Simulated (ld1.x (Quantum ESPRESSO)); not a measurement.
**Cm: generating and testing an RRKJ potential**

Aim: build the potential from the settings below, then test how well it stands in for the atom: other configurations, scattering, ghost states and the plane-wave cutoff that it needs.

The numbers are computed with ld1.x (Quantum ESPRESSO) 7.5 (PBEsol, scalar-relativistic, spin-unpolarised reference atom).

## 1. Starting point

Typed settings, in words:

* element: curium (Cm, Z = 96)
* type: norm-conserving RRKJ (Kleinman–Bylander form)
* frozen core: [Xe] 4f14 5d10
* valence charge: 18
* reference configuration: 5f7 6s2 6p6 6d1 7s2 7p0
* partial waves: 6p (bound): rc 1.95 bohr; 6d (bound): rc 3.15 bohr; 5f (bound): rc 0.98 bohr; 6s (bound): rc 1.80 bohr
* occupied shells without a wave: 7s
* local potential: the s channel
* core correction: not asked for

The nodes and maxima of the atom's own shells, from an earlier all-electron run, set the scale for the radii.

All-electron outer shells of the reference configuration (PBEsol, scalar-relativistic, ld1.x):

```csv
shell,level (eV),outermost node (bohr),outermost maximum (bohr)
5p,-247.39,0.38,0.65
5d,-120.98,0.40,0.73
6s,-56.11,0.72,1.23
6p,-25.98,0.82,1.49
5f,-6.81,0.40,0.91
7s,-4.56,1.60,3.23
6d,-2.03,0.98,2.25
7p,-1.08,2.06,4.76
```

## 2. Generating the potential

Cm.in

```
 &input
   title='Cm', zed=96., rel=1, dft='PBESOL', iswitch=3,
   config='[Rn] 5f7 6d1 7s2 7p0',
   nld=4, rlderiv=3.40, eminld=-6.0, emaxld=5.0, deld=0.02
 /
 &inputp
   pseudotype=2, tm=.false., rho0=0.02, lloc=0,
   nlcc=.false.,
   file_pseudopw='Cm.UPF', file_wfcaegen='ae.wfc', file_wfcncgen='nc.wfc', file_beta='beta', file_chi='chi'
 /
4
6P  2  1   6.00   0.00  1.95  1.95  0.0
6D  3  2   1.00   0.00  3.15  3.15  0.0
5F  4  3   7.00   0.00  0.98  0.98  0.0
6S  1  0   2.00   0.00  1.80  1.80  0.0
 &test
   configts(1)='5f7 6s2 6p6 6d1 7s2 7p0'
 /
```

The run is started by

```sh
$ ld1.x < Cm.in > Cm.out
```

Output in Cm.out (without the banner and most projector matrices):

```text
     Program LD1 v.7.5
     --------------------------- All-electron run ----------------------------

     Cm
     scalar relativistic calculation

     atomic number is 96.00
     dft =PBESOL   lsd =0 sic =0 latt =0  beta=0.20 tr2=1.0E-14
     Exchange-correlation= PBESOL
                           (   1   4  10   8   0   0   0)
     mesh =1295 r(mesh) = 100.54967 a.u. xmin = -7.00 dx = 0.01250
     1 Ry =  13.60569312 eV, c = 137.03599908

     n l     nl                  e(Ry)          e(Ha)          e(eV)
     1 0     1S 1( 2.00)     -9477.2735     -4738.6367   -128944.8743
     2 0     2S 1( 2.00)     -1801.6485      -900.8243    -24512.6771
     2 1     2P 1( 6.00)     -1471.5662      -735.7831    -20021.6783
     3 0     3S 1( 2.00)      -461.2860      -230.6430     -6276.1163
     3 1     3P 1( 6.00)      -370.6799      -185.3400     -5043.3570
     4 0     4S 1( 2.00)      -120.6383       -60.3191     -1641.3671
     4 1     4P 1( 6.00)       -91.1219       -45.5609     -1239.7766
     3 2     3D 1(10.00)      -297.6496      -148.8248     -4049.7289
     5 0     5S 1( 2.00)       -27.5107       -13.7554      -374.3027
     5 1     5P 1( 6.00)       -18.1828        -9.0914      -247.3902
     4 2     4D 1(10.00)       -63.3572       -31.6786      -862.0183
     6 0     6S 1( 2.00)        -4.1240        -2.0620       -56.1099
     5 2     5D 1(10.00)        -8.8917        -4.4459      -120.9781
     4 3     4F 1(14.00)       -34.5700       -17.2850      -470.3491
     6 1     6P 1( 6.00)        -1.9092        -0.9546       -25.9759
     5 3     5F 1( 7.00)        -0.5004        -0.2502        -6.8079
     6 2     6D 1( 1.00)        -0.1493        -0.0747        -2.0316
     7 0     7S 1( 2.00)        -0.3350        -0.1675        -4.5577
     7 1     7P 1( 0.00)        -0.0795        -0.0398        -1.0823

     final scf error:  5.2E-15 reached in  29 iterations

     Etot =  -62436.475994 Ry,  -31218.237997 Ha, -849491.532059 eV

     Ekin =   75004.784873 Ry,   37502.392436 Ha, 1020492.085738 eV
     Encl = -159498.753442 Ry,  -79749.376721 Ha,-2170091.092827 eV
     Eh   =   23062.797277 Ry,   11531.398639 Ha,  313785.342315 eV
     Exc  =   -1005.304703 Ry,    -502.652352 Ha,  -13677.867284 eV

     normalization and overlap integrals

     s(1S/1S) =  1.000000  <r> =   0.0128  <r2> =    0.0002  r(max) =   0.0075
     s(2S/2S) =  1.000000  <r> =   0.0536  <r2> =    0.0034  r(max) =   0.0450
     s(2P/2P) =  1.000000  <r> =   0.0507  <r2> =    0.0031  r(max) =   0.0392
     s(3S/3S) =  1.000000  <r> =   0.1386  <r2> =    0.0220  r(max) =   0.1285
     s(3P/3P) =  1.000000  <r> =   0.1439  <r2> =    0.0241  r(max) =   0.1318
     s(4S/4S) =  1.000000  <r> =   0.2987  <r2> =    0.1006  r(max) =   0.2860
     s(4P/4P) =  1.000000  <r> =   0.3239  <r2> =    0.1190  r(max) =   0.3082
     s(3D/3D) =  1.000000  <r> =   0.1312  <r2> =    0.0201  r(max) =   0.1079
     s(5S/5S) =  1.000000  <r> =   0.6126  <r2> =    0.4194  r(max) =   0.5831
     s(5P/5P) =  1.000000  <r> =   0.6923  <r2> =    0.5377  r(max) =   0.6526
     s(4D/4D) =  1.000000  <r> =   0.3352  <r2> =    0.1291  r(max) =   0.3082
     s(6S/6S) =  1.000000  <r> =   1.3429  <r2> =    2.0150  r(max) =   1.2345
     s(5D/5D) =  1.000000  <r> =   0.8044  <r2> =    0.7346  r(max) =   0.7303
     s(4F/4F) =  1.000000  <r> =   0.3275  <r2> =    0.1250  r(max) =   0.2653
     s(6P/6P) =  1.000000  <r> =   1.6820  <r2> =    3.1907  r(max) =   1.4891
     s(5F/5F) =  1.000000  <r> =   1.2311  <r2> =    1.8773  r(max) =   0.9145
     s(6D/6D) =  1.000000  <r> =   3.1857  <r2> =   12.4097  r(max) =   2.2494
     s(7S/7S) =  1.000000  <r> =   3.8077  <r2> =   16.4312  r(max) =   3.2322
     s(7P/7P) =  1.000000  <r> =   5.9176  <r2> =   40.5997  r(max) =   4.7619

     ------------------------ End of All-electron run ------------------------

     --------------------- Generating NC pseudopotential ---------------------

      Generating local pot.: lloc=0, matching radius rcloc =   1.8000

      Wfc   6P  rcut= 1.936  Estimated cut-off energy=       47.86 Ry
      This function has    0 nodes for 0 < r <    1.936

      Wfc   6D  rcut= 3.113  Estimated cut-off energy=       24.00 Ry
      This function has    0 nodes for 0 < r <    3.113

      Wfc   5F  rcut= 0.986  Estimated cut-off energy=      300.58 Ry
      This function has    0 nodes for 0 < r <    0.986

     ------------------- End of pseudopotential generation -------------------

     [... the all-electron block is printed once more ...]


     Computing logarithmic derivative in   3.41925
     Message from routine run_pseudo:
     Warning: convergence not achieved
     Computing logarithmic derivative in   3.41925
     Computing the partial wave expansion
       no projector for channel:   0
     R is outside the sphere for l=    1 j= 0.00
     R is outside the sphere for l=    2 j= 0.00
     R is outside the sphere for l=    3 j= 0.00

     ---------------------- Testing the pseudopotential ----------------------

     Cm
     scalar relativistic calculation

     atomic number is 96.00   valence charge is 18.00
     dft =PBESOL   lsd =0 sic =0 latt =0  beta=0.20 tr2=1.0E-14
     mesh =1295 r(mesh) = 100.54967 xmin = -7.00 dx = 0.01250

     n l     nl             e AE (Ry)        e PS (Ry)    De AE-PS (Ry)
     4 3     5F   1( 7.00)       -0.50037       -0.50037        0.00000
     1 0     6S   1( 2.00)       -4.12400       -4.12401        0.00001
     2 1     6P   1( 6.00)       -1.90919       -1.90920        0.00000
     3 2     6D   1( 1.00)       -0.14932       -0.14932        0.00000
     2 0     7S   1( 2.00)       -0.33498       -0.36480        0.02982  !
     3 1     7P   1( 0.00)       -0.07955       -0.08060        0.00106

     eps = 1.2E-10  iter =201

     Etot =  -62436.475994 Ry,  -31218.237997 Ha, -849491.532059 eV
     Etotps =  -191.518154 Ry,     -95.759077 Ha,   -2605.737229 eV

     Ekin =     125.109377 Ry,      62.554688 Ha,    1702.199788 eV
     Encl =    -399.132903 Ry,    -199.566452 Ha,   -5430.479796 eV
     Ehrt =     173.467217 Ry,      86.733608 Ha,    2360.141715 eV
     Ecxc =     -19.582814 Ry,      -9.791407 Ha,    -266.437761 eV
     Epseu=     -71.379030 Ry,     -35.689515 Ha,    -971.161175 eV

     ---------------------- End of pseudopotential test ----------------------
```

Wall time 4.7 s (1 thread of Intel Xeon 6975P-C, shared host). This counts the later configuration tests of the new file too.

Partial waves on a coarse radial grid (AE all-electron, PS pseudo):

| r (bohr) | 6p AE | 6p PS | 6d AE | 6d PS |
| --- | --- | --- | --- | --- |
| 0.158 | -0.0089 | 0.0014 | 0.0313 | 0.0012 |
| 0.315 | 0.1999 | 0.0153 | 0.1183 | 0.0089 |
| 0.473 | -0.3834 | 0.0645 | -0.1441 | 0.0289 |
| 0.630 | -0.4337 | 0.1680 | -0.2566 | 0.0639 |
| 0.788 | -0.0783 | 0.3289 | -0.1879 | 0.1151 |
| 0.945 | 0.3364 | 0.5223 | -0.0359 | 0.1795 |
| 1.102 | 0.6511 | 0.7089 | 0.1288 | 0.2530 |
| 1.260 | 0.8356 | 0.8486 | 0.2743 | 0.3303 |
| 1.418 | 0.9091 | 0.9156 | 0.3892 | 0.4049 |
| 1.575 | 0.9048 | 0.9105 | 0.4729 | 0.4706 |
| 1.732 | 0.8530 | 0.8552 | 0.5305 | 0.5241 |
| 1.890 | 0.7750 | 0.7750 | 0.5670 | 0.5633 |
| 2.047 | 0.6868 | 0.6868 | 0.5868 | 0.5873 |
| 2.205 | 0.5971 | 0.5971 | 0.5944 | 0.5980 |
| 2.362 | 0.5125 | 0.5125 | 0.5928 | 0.5974 |
| 2.520 | 0.4350 | 0.4350 | 0.5848 | 0.5885 |
| 2.678 | 0.3662 | 0.3662 | 0.5721 | 0.5743 |
| 2.835 | 0.3069 | 0.3069 | 0.5565 | 0.5573 |
| 2.992 | 0.2559 | 0.2559 | 0.5388 | 0.5389 |
| 3.150 | 0.2123 | 0.2123 | 0.5197 | 0.5197 |
| 3.308 | 0.1756 | 0.1756 | 0.4998 | 0.4998 |
| 3.465 | 0.1450 | 0.1450 | 0.4796 | 0.4796 |
| 3.622 | 0.1194 | 0.1194 | 0.4592 | 0.4592 |
| 3.780 | 0.0981 | 0.0981 | 0.4387 | 0.4387 |
| 3.938 | 0.0804 | 0.0804 | 0.4184 | 0.4184 |
| 4.095 | 0.0659 | 0.0659 | 0.3985 | 0.3985 |

(Part 1 of 2 ends here.)
